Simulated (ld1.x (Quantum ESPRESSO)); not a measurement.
**Pseudopotential generation for hafnium: ultrasoft, PBE**

Aim: build the potential from the settings below, then test how well it stands in for the atom: other configurations, scattering, ghost states and the plane-wave cutoff that it needs.

The numbers are computed with ld1.x (Quantum ESPRESSO) 7.5 (PBE, scalar-relativistic, spin-unpolarised reference atom).

## (1) The design

The settings as typed:

* element: hafnium (Hf, Z = 72)
* type: ultrasoft
* frozen core: [Kr] 4d10
* valence charge: 26
* reference configuration: 4f14 5s2 5p6 5d2 6s2 6p0
* partial waves: 5s (bound): rcut 1.55, rcutus 1.80 bohr; 6s (bound): rcut 1.55, rcutus 1.80 bohr; 5p (bound): rcut 1.80, rcutus 2.00 bohr; 6p (bound, empty): rcut 1.80, rcutus 2.00 bohr; 5d (bound): rcut 1.90, rcutus 2.40 bohr; 5d channel at 1.1 Ry: rcut 1.90, rcutus 2.40 bohr; 4f (bound): rcut 1.10, rcutus 1.20 bohr; 4f channel at -0.75 Ry: rcut 1.10, rcutus 1.20 bohr
* local potential: all-electron potential smoothed inside 1.30 bohr (lloc = -1)
* core correction: not asked for
* augmentation charge: built from norm-conserving waves at rcut, not smoothed further

The outer shells as boxes (Hund's rule for the drawing; the calculation is spin-unpolarised):

```
[Kr] core
4d [↑↓][↑↓][↑↓][↑↓][↑↓]
4f [↑↓][↑↓][↑↓][↑↓][↑↓][↑↓][↑↓]
5s [↑↓]
5p [↑↓][↑↓][↑↓]
5d [↑ ][↑ ][  ][  ][  ]
6s [↑↓]
6p [  ][  ][  ]
```

## (2) Generation

Hf.in

```
 &input
   title='Hf', zed=72., rel=1, dft='PBE', iswitch=3,
   config='[Xe] 4f14 5d2 6s2 6p0',
   nld=4, rlderiv=2.60, eminld=-7.0, emaxld=5.0, deld=0.02
 /
 &inputp
   pseudotype=3, tm=.true., lloc=-1, rcloc=1.30,
   nlcc=.false.,
   file_pseudopw='Hf.UPF', file_wfcaegen='ae.wfc', file_wfcncgen='nc.wfc', file_beta='beta', file_chi='chi', file_wfcusgen='us.wfc'
 /
8
5S  1  0   2.00   0.00  1.55  1.80  0.0
6S  2  0   2.00   0.00  1.55  1.80  0.0
5P  2  1   6.00   0.00  1.80  2.00  0.0
6P  3  1   0.00   0.00  1.80  2.00  0.0
5D  3  2   2.00   0.00  1.90  2.40  0.0
5D  3  2   0.00   1.10  1.90  2.40  0.0
4F  4  3  14.00   0.00  1.10  1.20  0.0
4F  4  3   0.00  -0.75  1.10  1.20  0.0
 &test
   configts(1)='4f14 5s2 5p6 5d2 6s2 6p0'
 /
```

Run with:

```
$ ld1.x < Hf.in > Hf.out
```

Output in Hf.out (without the banner and most projector matrices):

```text
     Program LD1 v.7.5
     --------------------------- All-electron run ----------------------------

     Hf
     scalar relativistic calculation

     atomic number is 72.00
     dft =PBE   lsd =0 sic =0 latt =0  beta=0.20 tr2=1.0E-14
     Exchange-correlation= PBE
                           (   1   4   3   4   0   0   0)
     mesh =1271 r(mesh) =  99.31870 a.u. xmin = -7.00 dx = 0.01250
     1 Ry =  13.60569312 eV, c = 137.03599908

     n l     nl                  e(Ry)          e(Ha)          e(eV)
     1 0     1S 1( 2.00)     -4798.6110     -2399.3055    -65288.4286
     2 0     2S 1( 2.00)      -820.6457      -410.3228    -11165.4529
     2 1     2P 1( 6.00)      -720.5158      -360.2579     -9803.1172
     3 0     3S 1( 2.00)      -186.9869       -93.4935     -2544.0869
     3 1     3P 1( 6.00)      -157.0786       -78.5393     -2137.1631
     4 0     4S 1( 2.00)       -37.6716       -18.8358      -512.5485
     4 1     4P 1( 6.00)       -27.8617       -13.9309      -379.0778
     3 2     3D 1(10.00)      -121.7032       -60.8516     -1655.8558
     5 0     5S 1( 2.00)        -4.9256        -2.4628       -67.0155
     5 1     5P 1( 6.00)        -2.6146        -1.3073       -35.5735
     4 2     4D 1(10.00)       -15.1900        -7.5950      -206.6705
     4 3     4F 1(14.00)        -1.2373        -0.6187       -16.8347
     5 2     5D 1( 2.00)        -0.1976        -0.0988        -2.6887
     6 0     6S 1( 2.00)        -0.3754        -0.1877        -5.1082
     6 1     6P 1( 0.00)        -0.1026        -0.0513        -1.3962

     final scf error:  9.5E-15 reached in  28 iterations

     Etot =  -30156.442974 Ry,  -15078.221487 Ha, -410299.308785 eV

     Ekin =   33046.727666 Ry,   16523.363833 Ha,  449623.635342 eV
     Encl =  -74400.522534 Ry,  -37200.261267 Ha,-1012270.677782 eV
     Eh   =   11812.508265 Ry,    5906.254132 Ha,  160717.362466 eV
     Exc  =    -615.156371 Ry,    -307.578186 Ha,   -8369.628810 eV

     normalization and overlap integrals

     s(1S/1S) =  1.000000  <r> =   0.0190  <r2> =    0.0005  r(max) =   0.0120
     s(2S/2S) =  1.000000  <r> =   0.0804  <r2> =    0.0076  r(max) =   0.0679
     s(2P/2P) =  1.000000  <r> =   0.0717  <r2> =    0.0063  r(max) =   0.0556
     s(3S/3S) =  1.000000  <r> =   0.2086  <r2> =    0.0498  r(max) =   0.1917
     s(3P/3P) =  1.000000  <r> =   0.2085  <r2> =    0.0504  r(max) =   0.1893
     s(4S/4S) =  1.000000  <r> =   0.4682  <r2> =    0.2475  r(max) =   0.4375
     s(4P/4P) =  1.000000  <r> =   0.4976  <r2> =    0.2818  r(max) =   0.4599
     s(3D/3D) =  1.000000  <r> =   0.1890  <r2> =    0.0419  r(max) =   0.1550
     s(5S/5S) =  1.000000  <r> =   1.1348  <r2> =    1.4495  r(max) =   1.0109
     s(5P/5P) =  1.000000  <r> =   1.3423  <r2> =    2.0507  r(max) =   1.1599
     s(4D/4D) =  1.000000  <r> =   0.5352  <r2> =    0.3323  r(max) =   0.4716
     s(4F/4F) =  1.000000  <r> =   0.6773  <r2> =    0.5953  r(max) =   0.4542
     s(5D/5D) =  1.000000  <r> =   2.5139  <r2> =    7.9530  r(max) =   1.6876
     s(6S/6S) =  1.000000  <r> =   3.4500  <r2> =   13.5887  r(max) =   2.8888
     s(6P/6P) =  1.000000  <r> =   5.1293  <r2> =   30.7367  r(max) =   4.0484

     ------------------------ End of All-electron run ------------------------

     --------------------- Generating US pseudopotential ---------------------

      Generating local potential from pseudized AE potential:
      Matching radius rcloc =   1.3000

      Local pseudo, rcloc= 1.314 Estimated cut-off energy=    14.44 Ry

      Wfc   5S  rcut= 1.566  Using Troullier-Martins method
      Wfc-us  5S rcutus= 1.819  Estimated cut-off energy=    16.66 Ry

      Wfc   6S  rcut= 1.566  Using Troullier-Martins method
      Wfc-us  6S rcutus= 1.819  Estimated cut-off energy=    33.50 Ry

      Wfc   5P  rcut= 1.819  Using Troullier-Martins method
      Wfc-us  5P rcutus= 2.010  Estimated cut-off energy=    20.91 Ry

      Wfc   6P  rcut= 1.819  Using Troullier-Martins method
      Wfc-us  6P rcutus= 2.010  Estimated cut-off energy=    37.95 Ry

      Wfc   5D  rcut= 1.912  Using Troullier-Martins method
      Wfc-us  5D rcutus= 2.395  Estimated cut-off energy=    19.85 Ry

      Wfc   5D  rcut= 1.912  Using Troullier-Martins method
      Wfc-us  5D rcutus= 2.395  Estimated cut-off energy=    30.02 Ry

      Wfc   4F  rcut= 1.103  Using Troullier-Martins method
      Wfc-us  4F rcutus= 1.189  Estimated cut-off energy=   113.36 Ry

      Wfc   4F  rcut= 1.103  Using Troullier-Martins method
      Wfc-us  4F rcutus= 1.189  Estimated cut-off energy=   122.55 Ry

     ------------------- End of pseudopotential generation -------------------

     [... the all-electron block is printed once more ...]


     Computing logarithmic derivative in   2.59764
     Computing logarithmic derivative in   2.59764
     Computing the partial wave expansion
     R is outside the sphere for l=    0 j= 0.00
     R is outside the sphere for l=    0 j= 0.00
     R is outside the sphere for l=    1 j= 0.00
     R is outside the sphere for l=    1 j= 0.00
     R is outside the sphere for l=    2 j= 0.00
     R is outside the sphere for l=    2 j= 0.00
     R is outside the sphere for l=    3 j= 0.00
     R is outside the sphere for l=    3 j= 0.00

     ---------------------- Testing the pseudopotential ----------------------

     Hf
     scalar relativistic calculation

     atomic number is 72.00   valence charge is 26.00
     dft =PBE   lsd =0 sic =0 latt =0  beta=0.20 tr2=1.0E-14
     mesh =1271 r(mesh) =  99.31870 xmin = -7.00 dx = 0.01250

     n l     nl             e AE (Ry)        e PS (Ry)    De AE-PS (Ry)
     4 3     4F   1(14.00)       -1.23733       -1.33076        0.09343  !
     1 0     5S   1( 2.00)       -4.92555       -4.99786        0.07231  !
     2 1     5P   1( 6.00)       -2.61460       -2.68174        0.06713  !
     3 2     5D   1( 2.00)       -0.19761       -0.24700        0.04939  !
     2 0     6S   1( 2.00)       -0.37544       -0.33344       -0.04200  !
     3 1     6P   1( 0.00)       -0.10262       -0.09373       -0.00889  !

     eps = 7.1E-15  iter = 34

     Etot =  -30156.442974 Ry,  -15078.221487 Ha, -410299.308785 eV
     Etotps =  -592.773756 Ry,    -296.386878 Ha,   -8065.097818 eV

     Ekin =     128.806532 Ry,      64.403266 Ha,    1752.502147 eV
     Encl =   -1410.549054 Ry,    -705.274527 Ha,  -19191.497569 eV
     Ehrt =     562.097156 Ry,     281.048578 Ha,    7647.721405 eV
     Ecxc =     -49.989788 Ry,     -24.994894 Ha,    -680.145718 eV
     Epseu=     176.861399 Ry,      88.430699 Ha,    2406.321918 eV

     ---------------------- End of pseudopotential test ----------------------
```

Run time: 4.1 s. Hardware: 1 thread of Neoverse-V2, shared host. (Generation and the later configuration tests together.)

Partial waves on a coarse radial grid (AE all-electron, PS pseudo):

```tsv
r (bohr)	6p AE	6p PS
0.120	-0.0592	-0.0156
0.240	0.0034	-0.0594
0.360	0.1072	-0.1227
0.480	0.0794	-0.1934
0.600	-0.0116	-0.2582
0.720	-0.1007	-0.3056
0.840	-0.1616	-0.3280
0.960	-0.1901	-0.3227
1.080	-0.1906	-0.2921
1.200	-0.1701	-0.2422
1.320	-0.1351	-0.1810
1.440	-0.0910	-0.1160
1.560	-0.0421	-0.0528
1.680	0.0087	0.0056
1.800	0.0593	0.0589
1.920	0.1082	0.1082
2.040	0.1546	0.1546
2.160	0.1980	0.1980
2.280	0.2380	0.2380
2.400	0.2746	0.2746
2.520	0.3077	0.3077
2.640	0.3375	0.3375
2.760	0.3639	0.3639
2.880	0.3872	0.3872
3.000	0.4075	0.4075
3.120	0.4248	0.4248
```

(Part 1 of 2 ends here.)
